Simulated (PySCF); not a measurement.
# C₄H₃F₃O₃: runs on many settings, sound and unsound

Aim: see how C₄H₃F₃O₃ (`O=C1OC[C@@H](C(F)(F)F)O1`) answers to the choice of functional, basis, grid and SCF options, and what happens with inputs that are wrong on purpose.

Programs: PySCF 2.14.0, with density-fitted response routines of our own. Each step states its level of theory. These are calculated values for one molecule in the gas phase, unless marked as measured. Atoms count from 0, in the outputs and in this text.

## (1) The molecule as given

13 atoms, charge 0, multiplicity 1; geometry from: GFN2-xTB.

Bonds of the start (Å): O0–C1 1.18, C1–O2 1.34, O2–C3 1.41, C3–C4 1.55, C4–C5 1.54, C5–F6 1.34, C5–F7 1.33, C5–F8 1.33, C4–O9 1.40, O9–C1 1.36, C3–H10 1.09, C3–H11 1.09, C4–H12 1.10.

## (2) NMR shieldings: KT2/pcSseg-1

The job: settings as JSON, then the geometry in Å.

```
{"job": {"kind": "nmr", "xc": "KT2", "basis": "pcSseg-1", "pop": false}, "charge": 0, "multiplicity": 1}
O     -2.148212     1.997216    -0.962379
C     -1.493025     1.150646    -0.470851
O     -1.818543    -0.148247    -0.403520
C     -0.825127    -0.892159     0.263552
C      0.268287     0.158152     0.570722
C      1.564766    -0.128001    -0.209453
F      2.064919    -1.320774     0.152163
F      1.356257    -0.175863    -1.524899
F      2.505779     0.780233     0.024621
O     -0.290248     1.367032     0.133191
H     -1.248824    -1.329145     1.172092
H     -0.469143    -1.689295    -0.396062
H      0.528726     0.230690     1.633096
```

With the program's defaults for keys left out, this is: GIAO KT2/pcSseg-1 NMR shielding, non-relativistic, gas phase.

Run with:

```bash
> OMP_NUM_THREADS=1 python probes_run.py task.json out
```

One launch serves the whole session: the jobs run in the order shown.

Log:

```text
coarse grid: 12720 points
cycle   1  E = -688.5446546565  dE =  2.106e+00  |g| = 1.556e+00  |ddm| = 3.315e+00
cycle   2  E = -686.9373823509  dE =  1.607e+00  |g| = 3.309e+00  |ddm| = 3.168e+00
cycle   3  E = -688.8665373021  dE = -1.929e+00  |g| = 6.243e-01  |ddm| = 2.604e+00
cycle   4  E = -688.9372899435  dE = -7.075e-02  |g| = 2.333e-01  |ddm| = 5.394e-01
cycle   5  E = -688.9459887710  dE = -8.699e-03  |g| = 6.324e-02  |ddm| = 1.550e-01
cycle   6  E = -688.9468238193  dE = -8.350e-04  |g| = 2.071e-02  |ddm| = 5.891e-02
cycle   7  E = -688.9469044632  dE = -8.064e-05  |g| = 5.878e-03  |ddm| = 1.462e-02
cycle   8  E = -688.9469099228  dE = -5.460e-06  |g| = 2.322e-03  |ddm| = 5.032e-03
final grid: 129384 points
cycle   9  E = -689.1965665633  dE = -2.756e-04  |g| = 4.565e-02  |ddm| = 6.957e-02
cycle  10  E = -689.1959162462  dE =  6.503e-04  |g| = 7.924e-02  |ddm| = 6.962e-02
cycle  11  E = -689.1968673279  dE = -9.511e-04  |g| = 7.507e-03  |ddm| = 4.635e-02
cycle  12  E = -689.1968772246  dE = -9.897e-06  |g| = 2.327e-03  |ddm| = 6.105e-03
cycle  13  E = -689.1968781824  dE = -9.578e-07  |g| = 5.900e-04  |ddm| = 1.643e-03
cycle  14  E = -689.1968782470  dE = -6.459e-08  |g| = 2.197e-04  |ddm| = 5.713e-04
cycle  15  E = -689.1968782552  dE = -8.197e-09  |g| = 6.821e-05  |ddm| = 1.807e-04
cycle  16  E = -689.1968782561  dE = -8.577e-10  |g| = 1.759e-05  |ddm| = 5.969e-05
converged SCF energy = -689.1968782561

GIAO shielding tensors (ppm)
atom      isotropic    diamagn.    paramagn.     s11        s22        s33       span
  0 O       53.491     396.592    -343.101   -101.787    -40.610    302.870    404.657
  1 C       35.047     249.385    -214.338    -45.276     18.627    131.789    177.066
  2 O      188.483     396.019    -207.536     54.655    205.340    305.453    250.798
  3 C      118.791     249.001    -130.210     90.626    101.295    164.452     73.826
  4 C      109.500     252.165    -142.665     89.915     98.936    139.649     49.734
  5 C       53.555     244.716    -191.161     49.493     51.375     59.798     10.305
  6 F      250.795     474.578    -223.784    172.608    246.089    333.687    161.079
  7 F      262.120     476.209    -214.090    187.086    259.675    339.597    152.511
  8 F      246.780     472.476    -225.696    169.436    245.452    325.453    156.017
  9 O      177.090     398.705    -221.615     60.179    197.268    273.823    213.644
 10 H       26.991      28.915      -1.924     22.804     25.853     32.316      9.512
 11 H       26.957      29.739      -2.783     23.321     27.136     30.413      7.092
 12 H       26.869      30.134      -3.265     24.039     25.877     30.691      6.652
```

It took 51 s on 1 thread of Intel Xeon Platinum 8488C, shared host.

The references, computed at this level on geometries of the same kind, shield at (ppm): 1H TMS 31.62, 13C TMS 185.6, 19F CFCl3 131.4, 17O H2O 332.3. Their shielding less the atom's gives the shift. The references are single molecules in the gas phase, so shifts against H2O, NH3 or PH3 are not on the usual liquid scales. Atoms listed in one row are averaged.

| atoms | environment | σ (ppm) | δ (ppm) |
| --- | --- | --- | --- |
| C1 | carbonate carbon | 35.0 | 150.6 |
| C5 | CF3 carbon | 53.6 | 132.0 |
| C4 | sp3 CH bonded to O | 109.5 | 76.1 |
| C3 | sp3 CH2 bonded to O | 118.8 | 66.8 |
| H12 | hydrogen on an sp3 CH bonded to O | 26.87 | 4.75 |
| H11 | hydrogen on an sp3 CH2 bonded to O | 26.96 | 4.67 |
| H10 | hydrogen on an sp3 CH2 bonded to O | 26.99 | 4.63 |
| O0 | carbonate carbonyl oxygen | 53.5 | 278.8 |
| O9 | carbonate alkoxy oxygen | 177.1 | 155.2 |
| O2 | carbonate alkoxy oxygen | 188.5 | 143.8 |
| F6, F7, F8 | fluorine of a CF3 group | 253.2 | -121.8 |

Ring of atoms C1, O2, C3, C4, O9: NICS(0) -8.3, NICS(1) -2.8, NICS(1)zz -5.8 ppm.

## (3) Shielding tensors: OPBE/6-31G

Settings changed since step 2:

```diff
@@ -1,2 +1,2 @@
-{"job": {"kind": "nmr", "xc": "KT2", "basis": "pcSseg-1", "pop": false}, "charge": 0, "multiplicity": 1}
+{"job": {"kind": "nmr", "xc": "OPBE", "basis": "6-31G", "pop": true, "scf": {"aux": "def2-universal-jfit", "max_cycle": 96}}, "charge": -1, "multiplicity": 1}
 O     -2.148212     1.997216    -0.962379
```

Level: OPBE/6-31G.

Log:

```text
RuntimeError: Electron number 79 and spin 0 are not consistent
Note mol.spin = 2S = Nalpha - Nbeta, not 2S+1
```

Wall time 0.02 s (1 thread of Intel Xeon Platinum 8488C, shared host).

Diagnosis: Charge and multiplicity don't fit the number of electrons: an even count needs an odd multiplicity, and the reverse. The remedy is to mend the charge or the multiplicity.

## (4) Ultraviolet spectrum: BHandHLYP/cc-pVDZ-PP

Settings changed since step 3:

```diff
@@ -1,2 +1,2 @@
-{"job": {"kind": "nmr", "xc": "OPBE", "basis": "6-31G", "pop": true, "scf": {"aux": "def2-universal-jfit", "max_cycle": 96}}, "charge": -1, "multiplicity": 1}
+{"job": {"kind": "uv", "xc": "BHandHLYP", "basis": "cc-pVDZ-PP", "nstates": 12, "ntriplets": 5, "tda": false, "scf": {"max_cycle": 2}}, "charge": 0, "multiplicity": 1}
 O     -2.148212     1.997216    -0.962379
```

With the program's defaults for keys left out, this is: BHandHLYP/cc-pVDZ-PP.

Log:

```text
KeyError: 'Element o (Z=8) not found in basis cc-pVDZ-PP version 0'
```

Wall time 0.01 s (1 thread of Intel Xeon Platinum 8488C, shared host).

**What went wrong.** The basis cc-pVDZ-PP has no functions for an element of the molecule, so the input was refused before any integral. The remedy is to choose a basis that covers all elements.

## (5) NMR shieldings: PBE0/pcSseg-0

Settings changed since step 4:

```diff
@@ -1,2 +1,2 @@
-{"job": {"kind": "uv", "xc": "BHandHLYP", "basis": "cc-pVDZ-PP", "nstates": 12, "ntriplets": 5, "tda": false, "scf": {"max_cycle": 2}}, "charge": 0, "multiplicity": 1}
+{"job": {"kind": "nmr", "xc": "PBE0", "basis": "pcSseg-0", "pop": true}, "charge": 0, "multiplicity": 1}
 O     -2.148212     1.997216    -0.962379
```

With the program's defaults for keys left out, this is: GIAO PBE0/pcSseg-0 NMR shielding, non-relativistic, gas phase.

Log:

```text
coarse grid: 12720 points
cycle   1  E = -676.9577062940  dE =  2.276e+00  |g| = 1.249e+00  |ddm| = 4.080e+00
cycle   2  E = -676.3008575882  dE =  6.568e-01  |g| = 2.303e+00  |ddm| = 3.757e+00
cycle   3  E = -677.2594043186  dE = -9.585e-01  |g| = 3.707e-01  |ddm| = 2.536e+00
cycle   4  E = -677.2840461833  dE = -2.464e-02  |g| = 7.612e-02  |ddm| = 3.782e-01
cycle   5  E = -677.2849596425  dE = -9.135e-04  |g| = 1.572e-02  |ddm| = 6.047e-02
cycle   6  E = -677.2850108911  dE = -5.125e-05  |g| = 4.884e-03  |ddm| = 1.920e-02
cycle   7  E = -677.2850152781  dE = -4.387e-06  |g| = 1.301e-03  |ddm| = 5.142e-03
final grid: 129384 points
cycle   8  E = -677.1440770085  dE = -2.740e-05  |g| = 7.411e-03  |ddm| = 2.588e-02
cycle   9  E = -677.1440667384  dE =  1.027e-05  |g| = 1.051e-02  |ddm| = 1.545e-02
cycle  10  E = -677.1440864375  dE = -1.970e-05  |g| = 1.815e-03  |ddm| = 1.014e-02
cycle  11  E = -677.1440869926  dE = -5.551e-07  |g| = 3.999e-04  |ddm| = 1.731e-03
cycle  12  E = -677.1440870201  dE = -2.756e-08  |g| = 6.399e-05  |ddm| = 3.684e-04
cycle  13  E = -677.1440870207  dE = -5.596e-10  |g| = 3.724e-05  |ddm| = 1.002e-04
cycle  14  E = -677.1440870210  dE = -2.647e-10  |g| = 7.589e-06  |ddm| = 4.039e-05
converged SCF energy = -677.1440870210

GIAO shielding tensors (ppm)
atom      isotropic    diamagn.    paramagn.     s11        s22        s33       span
  0 O       -4.894     394.006    -398.900   -193.746   -158.393    337.457    531.203
  1 C       30.664     243.446    -212.782    -75.984     27.555    140.420    216.404
  2 O      208.716     405.174    -196.459     46.314    238.931    340.903    294.589
  3 C      127.358     240.741    -113.383     96.857    109.875    175.342     78.486
  4 C      115.315     246.607    -131.292     90.787    107.020    148.138     57.351
  5 C       45.639     242.089    -196.450     39.754     45.034     52.129     12.375
  6 F      269.577     474.907    -205.330    191.298    277.061    340.372    149.075
  7 F      273.387     475.786    -202.399    198.013    286.205    335.945    137.932
  8 F      268.321     471.179    -202.858    186.522    286.302    332.140    145.618
  9 O      200.031     403.166    -203.135     58.985    227.397    313.710    254.725
 10 H       28.118      27.647       0.471     23.020     27.004     34.329     11.309
 11 H       28.097      26.533       1.565     23.847     28.228     32.216      8.369
 12 H       28.051      28.390      -0.339     24.481     26.988     32.686      8.205
```

Wall time 10 s (1 thread of Intel Xeon Platinum 8488C, shared host).

This run: δ C1 165.2, C5 150.2, C4 80.5, C3 68.5, H12 5.24, H11 5.20 ppm.

## (6) NMR shieldings: PBE0/MINI

Settings changed since step 5:

```diff
@@ -1,2 +1,2 @@
-{"job": {"kind": "nmr", "xc": "PBE0", "basis": "pcSseg-0", "pop": true}, "charge": 0, "multiplicity": 1}
+{"job": {"kind": "nmr", "xc": "PBE0", "basis": "MINI", "pop": true, "scf": {"conv": 1e-07}}, "charge": 0, "multiplicity": 1}
 O     -2.148212     1.997216    -0.962379
```

Method: GIAO PBE0/MINI NMR shielding, non-relativistic, gas phase.

Log:

```text
final grid: 129384 points
cycle   1  E = -673.5619562182  dE =  2.689e+00  |g| = 1.052e+00  |ddm| = 5.811e+00
cycle   2  E = -673.2169759606  dE =  3.450e-01  |g| = 1.620e+00  |ddm| = 3.671e+00
cycle   3  E = -673.8845038818  dE = -6.675e-01  |g| = 3.817e-01  |ddm| = 2.498e+00
cycle   4  E = -673.9285262433  dE = -4.402e-02  |g| = 7.786e-02  |ddm| = 6.727e-01
cycle   5  E = -673.9301366526  dE = -1.610e-03  |g| = 1.923e-02  |ddm| = 1.124e-01
cycle   6  E = -673.9302596191  dE = -1.230e-04  |g| = 2.617e-03  |ddm| = 3.570e-02
cycle   7  E = -673.9302613505  dE = -1.731e-06  |g| = 1.271e-03  |ddm| = 5.498e-03
cycle   8  E = -673.9302618175  dE = -4.670e-07  |g| = 2.177e-04  |ddm| = 2.179e-03
cycle   9  E = -673.9302618337  dE = -1.625e-08  |g| = 4.277e-05  |ddm| = 4.480e-04
converged SCF energy = -673.9302618337

GIAO shielding tensors (ppm)
atom      isotropic    diamagn.    paramagn.     s11        s22        s33       span
  0 O       16.627     381.525    -364.898   -265.362   -127.873    443.117    708.478
  1 C      128.235     245.718    -117.483     51.904    118.948    213.853    161.950
  2 O      274.149     373.622     -99.473     71.239    346.223    404.983    333.743
  3 C      165.046     235.792     -70.746    144.663    149.418    201.058     56.395
  4 C      167.628     230.841     -63.213    153.311    156.267    193.305     39.994
  5 C      136.018     238.591    -102.574    114.361    141.083    152.609     38.248
  6 F      359.473     456.206     -96.733    310.924    374.707    392.787     81.863
  7 F      370.698     454.916     -84.217    314.825    383.891    413.378     98.553
  8 F      359.535     455.423     -95.888    289.820    377.775    411.008    121.188
  9 O      262.737     370.889    -108.152     73.407    337.343    377.461    304.054
 10 H       26.103      24.740       1.363     20.002     23.485     34.823     14.821
 11 H       26.398      22.610       3.787     20.777     26.313     32.103     11.325
 12 H       25.773      24.062       1.711     20.263     23.378     33.679     13.416
```

Run time: 5.6 s. Hardware: 1 thread of Intel Xeon Platinum 8488C, shared host.

In short: δ C1 98.5, C5 90.7, C3 61.7, C4 59.1, H12 4.95, H10 4.62 ppm.

## (7) Side by side: NMR shifts

Shifts (ppm) of some atoms, chosen among heavy atoms and hydrogens apart, with basis size and wall time:

| run | C1 | C5 | H11 | H10 | O0 | O9 | O2 | functions | time |
| --- | --- | --- | --- | --- | --- | --- | --- | --- | --- |
| KT2/pcSseg-1 | 150.6 | 132.0 | 4.67 | 4.63 | 278.8 | 155.2 | 143.8 | 185 | 51 s |
| PBE0/pcSseg-0 | 165.2 | 150.2 | 5.20 | 5.18 | 345.5 | 140.6 | 131.9 | 96 | 10 s |
| PBE0/MINI | 98.5 | 90.7 | 4.32 | 4.62 | 359.7 | 113.6 | 102.2 | 53 | 5.6 s |

## (8) Summary of results

| quantity | value |
| --- | --- |
| 13C shifts against TMS (KT2/pcSseg-1) | 150.6, 132.0, 76.1, 66.8 ppm |
| 1H shifts against TMS (KT2/pcSseg-1) | 4.75, 4.67, 4.63 ppm |
| 17O shifts against H2O (KT2/pcSseg-1) | 278.8, 155.2, 143.8 ppm |
| 19F shifts against CFCl3 (KT2/pcSseg-1) | -121.8 ppm |
| range of the shift of O0 | 278.8 to 359.7 ppm |
| property runs in this session | 5, of which 2 failed and 1 gave unsound results |

**Reading.** Single values in the summary come from the first run of each kind that ended normally (KT2/pcSseg-1), which need not be the best level. The most deshielded carbon is C1 (carbonate carbon), at 150.6 ppm: it is a carbonyl in resonance with an O or N lone pair, the region of acids, esters and amides. At KT2/pcSseg-1: Shielding is most anisotropic at O0 (span 405 ppm, paramagnetic term -343 ppm). In ppm, O0 moves most: its shift spreads over 80.9 ppm, from 278.8 (KT2/pcSseg-1) to 359.7 (PBE0/MINI). A minimal basis is unusable for shieldings, so that end is no result. Part of that comes from the computed reference, which moves with the level too.
